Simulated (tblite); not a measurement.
# C6H10O3Si: the cost of one run

The runs use tblite 0.8.0 and PySCF 2.14.0, with density-fitted response routines of our own; the level of theory stands in each step. All values are computed, except where a source is named. Atoms count from 0, in the outputs and in this text.

## 1. Starting geometry

20 atoms, charge 0, multiplicity 1; geometry from: force field or distance geometry start.

Bonds of the start (Å): C0–O1 1.40, O1–Si2 1.68, Si2–O3 1.68, O3–C4 1.42, Si2–C5 1.86, C5–C6 1.40, C6–C7 1.42, C7–C8 1.38, C8–O9 1.37, O9–C5 1.38, C0–H10 1.10, C0–H11 1.10, C0–H12 1.10, Si2–H13 1.48, C4–H14 1.10, C4–H15 1.09, C4–H16 1.09, C6–H17 1.07, C7–H18 1.07, C8–H19 1.08.

## 2. Geometry optimisation with GFN2-xTB

What the job is given:

```
{"job": {"kind": "relax", "xc": "GFN2-xTB", "basis": "xTB"}, "charge": 0, "multiplicity": 1}
C     -2.641300     1.958300     0.724100
O     -1.266500     1.728200     0.553900
Si    -0.735600     0.137000     0.454100
O     -1.574700    -0.608800    -0.792100
C     -1.263200    -1.971600    -1.063600
C      1.110500     0.052300     0.216600
C      2.088700     0.999300    -0.102400
C      3.339700     0.331400    -0.130300
C      3.071600    -0.989600     0.162000
O      1.735800    -1.167800     0.379200
H     -3.220300     1.616100    -0.149100
H     -3.037500     1.486600     1.638800
H     -2.805800     3.042800     0.827700
H     -1.100900    -0.542600     1.714700
H     -1.975600    -2.319300    -1.821000
H     -0.258300    -2.062300    -1.481100
H     -1.363200    -2.603300    -0.181300
H      1.902900     2.041800    -0.281000
H      4.304100     0.752700    -0.342700
H      3.684400    -1.870400     0.260100
```

Command:

```console
$ OMP_NUM_THREADS=1 python probes_run.py task.json out
```

The driver reads the jobs from task.json and runs them one after another.

**Question.** How long does this first job take on 1 thread of Arm Neoverse V1, shared host, and how much memory does it need?

About 1.2 s, with a peak of 0.18 GiB.
